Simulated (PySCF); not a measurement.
# Solver options tried on SnH

The same problem is solved with other solver options, one edit a run.

Program: PySCF 2.14.0. Level of theory: each script names its method and basis. These are calculated values, not measurements.

6 further runs of the same task are left out: 1 for a known fault of the program, 5 that didn't finish.

### 1 The system as given

SnH: 2 atoms, charge 0, spin multiplicity 2.

Bond lengths: Sn1–H2 1.754 Å.

### 2 The base run

The input, input.py:

```python
from pyscf import gto, dft

mol = gto.M(
    atom='Sn 0 0 0; H 0 0 1.754',
    basis='sbkjc',
    ecp={'Sn': 'sbkjc'},
    charge=0,
    spin=1,
    verbose=3,
)
mf = dft.UKS(mol, xc='m06')
mf.kernel()
mf.mulliken_pop()
mf.dip_moment()
print('orbital energies (hartree):', [e[max(0, n-3):n+3].round(4) for e, n in zip(mf.mo_energy, mol.nelec)])
```

Command:

```
$ python input.py
```

Its log is not repeated here.

In short: E(SCF) = -3.927278 Eh, ⟨S²⟩ = 0.750, μ = 0.27 D.

The bond length is a typed value, not an optimised one.

### 3 Level shift 1 hartree

Run 1 changes level shift: none → 1 hartree.

input.py: that of step 2 with these lines changed.

```diff
@@ -11,2 +11,3 @@
 mf = dft.UKS(mol, xc='m06')
+mf.level_shift = 1.0
 mf.kernel()
```

Command:

```
$ python input.py
```

What it wrote:

```text
converged SCF energy = -3.92727775364901  <S^2> = 0.75034592  2S+1 = 2.0003459
 ** Mulliken pop       alpha | beta **
pop of  0 Sn 5s        0.85606 | 0.84337
pop of  0 Sn 6s        0.11621 | 0.11971
pop of  0 Sn 5px       0.04904 | 0.00000
pop of  0 Sn 5py       0.69037 | 0.00000
pop of  0 Sn 5pz       0.39792 | 0.38329
pop of  0 Sn 6px       0.01729 | -0.00000
pop of  0 Sn 6py       0.24331 | -0.00000
pop of  0 Sn 6pz       0.05296 | 0.05888
pop of  1 H 1s        0.19928 | 0.20382
pop of  1 H 2s        0.37756 | 0.39093
In total             3.00000 | 2.00000
 ** Mulliken atomic charges   ( Nelec_alpha | Nelec_beta ) **
charge of  0Sn =      0.17160  (     2.42316      1.40525 )
charge of  1H =     -0.17160  (     0.57684      0.59475 )
Dipole moment(X, Y, Z, Debye): -0.00000,  0.00000,  0.27249
orbital energies (hartree): [array([-0.4667, -0.2673, -0.1688, -0.1137,  0.0469,  0.1051]), array([-0.4467, -0.258 , -0.1   , -0.0863,  0.0538])]
```

Wall time 2.4 s (1 thread, shared host).

This run: E(SCF) = -3.927278 Eh (no change), ⟨S²⟩ = 0.750, μ = 0.27 D.

### 4 Second-order solver on

Run 2 changes second-order solver: off → on.

input.py: that of step 2 with these lines changed.

```diff
@@ -11,2 +11,3 @@
 mf = dft.UKS(mol, xc='m06')
+mf = mf.newton()
 mf.kernel()
```

Command:

```
$ python input.py
```

What it wrote:

```text
converged SCF energy = -3.92727769574426  <S^2> = 0.75034604  2S+1 = 2.000346
 ** Mulliken pop       alpha | beta **
pop of  0 Sn 5s        0.85606 | 0.84337
pop of  0 Sn 6s        0.11621 | 0.11971
pop of  0 Sn 5px       0.67108 | 0.00000
pop of  0 Sn 5py       0.06834 | -0.00000
pop of  0 Sn 5pz       0.39793 | 0.38329
pop of  0 Sn 6px       0.23650 | 0.00000
pop of  0 Sn 6py       0.02408 | 0.00000
pop of  0 Sn 6pz       0.05296 | 0.05887
pop of  1 H 1s        0.19928 | 0.20383
pop of  1 H 2s        0.37756 | 0.39093
In total             3.00000 | 2.00000
 ** Mulliken atomic charges   ( Nelec_alpha | Nelec_beta ) **
charge of  0Sn =      0.17160  (     2.42315      1.40524 )
charge of  1H =     -0.17160  (     0.57685      0.59476 )
Dipole moment(X, Y, Z, Debye): -0.00000,  0.00000,  0.27238
orbital energies (hartree): [array([-0.4667, -0.2673, -0.1688, -0.1137,  0.0469,  0.1051]), array([-0.4467, -0.258 , -0.1   , -0.0863,  0.0538])]
```

It took 1.7 s on 1 thread, shared host.

This run: E(SCF) = -3.927278 Eh (no change), ⟨S²⟩ = 0.750, μ = 0.27 D.

### 5 Damping 0.95

Run 3 changes damping: none → 0.95.

input.py: that of step 2 with these lines changed.

```diff
@@ -11,2 +11,4 @@
 mf = dft.UKS(mol, xc='m06')
+mf.damp = 0.95
+mf.diis_start_cycle = 8
 mf.kernel()
```

Command:

```
$ python input.py
```

What it wrote:

```text
converged SCF energy = -3.92727769607829  <S^2> = 0.75034583  2S+1 = 2.0003458
 ** Mulliken pop       alpha | beta **
pop of  0 Sn 5s        0.85606 | 0.84337
pop of  0 Sn 6s        0.11621 | 0.11971
pop of  0 Sn 5px       0.67144 | 0.00000
pop of  0 Sn 5py       0.06797 | 0.00000
pop of  0 Sn 5pz       0.39792 | 0.38330
pop of  0 Sn 6px       0.23664 | 0.00000
pop of  0 Sn 6py       0.02396 | 0.00000
pop of  0 Sn 6pz       0.05296 | 0.05887
pop of  1 H 1s        0.19928 | 0.20383
pop of  1 H 2s        0.37757 | 0.39093
In total             3.00000 | 2.00000
 ** Mulliken atomic charges   ( Nelec_alpha | Nelec_beta ) **
charge of  0Sn =      0.17160  (     2.42315      1.40525 )
charge of  1H =     -0.17160  (     0.57685      0.59475 )
Dipole moment(X, Y, Z, Debye):  0.00000,  0.00000,  0.27241
orbital energies (hartree): [array([-0.4667, -0.2673, -0.1688, -0.1137,  0.0469,  0.1051]), array([-0.4467, -0.258 , -0.1   , -0.0863,  0.0538])]
```

It took 1.6 s on 1 thread, shared host.

This run: E(SCF) = -3.927278 Eh (no change), ⟨S²⟩ = 0.750, μ = 0.27 D.

The script also starts DIIS later, which adds to the count of cycles.

### 6 DIIS space off

Run 4 changes DIIS space: default → off.

input.py: that of step 2 with these lines changed.

```diff
@@ -11,2 +11,3 @@
 mf = dft.UKS(mol, xc='m06')
+mf.diis = False
 mf.kernel()
```

Command:

```
$ python input.py
```

What it wrote:

```text
converged SCF energy = -3.9272776958272  <S^2> = 0.7503458  2S+1 = 2.0003458
 ** Mulliken pop       alpha | beta **
pop of  0 Sn 5s        0.85606 | 0.84337
pop of  0 Sn 6s        0.11621 | 0.11971
pop of  0 Sn 5px       0.67145 | 0.00000
pop of  0 Sn 5py       0.06795 | 0.00000
pop of  0 Sn 5pz       0.39791 | 0.38328
pop of  0 Sn 6px       0.23665 | -0.00000
pop of  0 Sn 6py       0.02395 | -0.00000
pop of  0 Sn 6pz       0.05296 | 0.05887
pop of  1 H 1s        0.19929 | 0.20383
pop of  1 H 2s        0.37758 | 0.39094
In total             3.00000 | 2.00000
 ** Mulliken atomic charges   ( Nelec_alpha | Nelec_beta ) **
charge of  0Sn =      0.17164  (     2.42313      1.40523 )
charge of  1H =     -0.17164  (     0.57687      0.59477 )
Dipole moment(X, Y, Z, Debye): -0.00000,  0.00000,  0.27214
orbital energies (hartree): [array([-0.4667, -0.2673, -0.1688, -0.1137,  0.0469,  0.1051]), array([-0.4467, -0.258 , -0.1   , -0.0863,  0.0538])]
```

Run time: 2 s. Hardware: 1 thread, shared host.

Result: E(SCF) = -3.927278 Eh (no change), ⟨S²⟩ = 0.750, μ = 0.27 D.

### 7 Side by side

```tsv
run	E(SCF) (hartree)	from base (eV)	SCF dipole (D)
base	-3.927278	0	0.27
level shift 1 hartree	-3.927278	0.0000	0.27
second-order solver on	-3.927278	0.0000	0.27
damping 0.95	-3.927278	0.0000	0.27
DIIS space off	-3.927278	0.0000	0.27
```

Wall time on 1 thread, shared host, start-up included: base 1.2 s; level shift 1 hartree 2.4 s; second-order solver on 1.7 s; damping 0.95 1.6 s; DIIS space off 2 s.

In words: With level shift 1 hartree or second-order solver on or damping 0.95 or DIIS space off the SCF ends at the base energy.
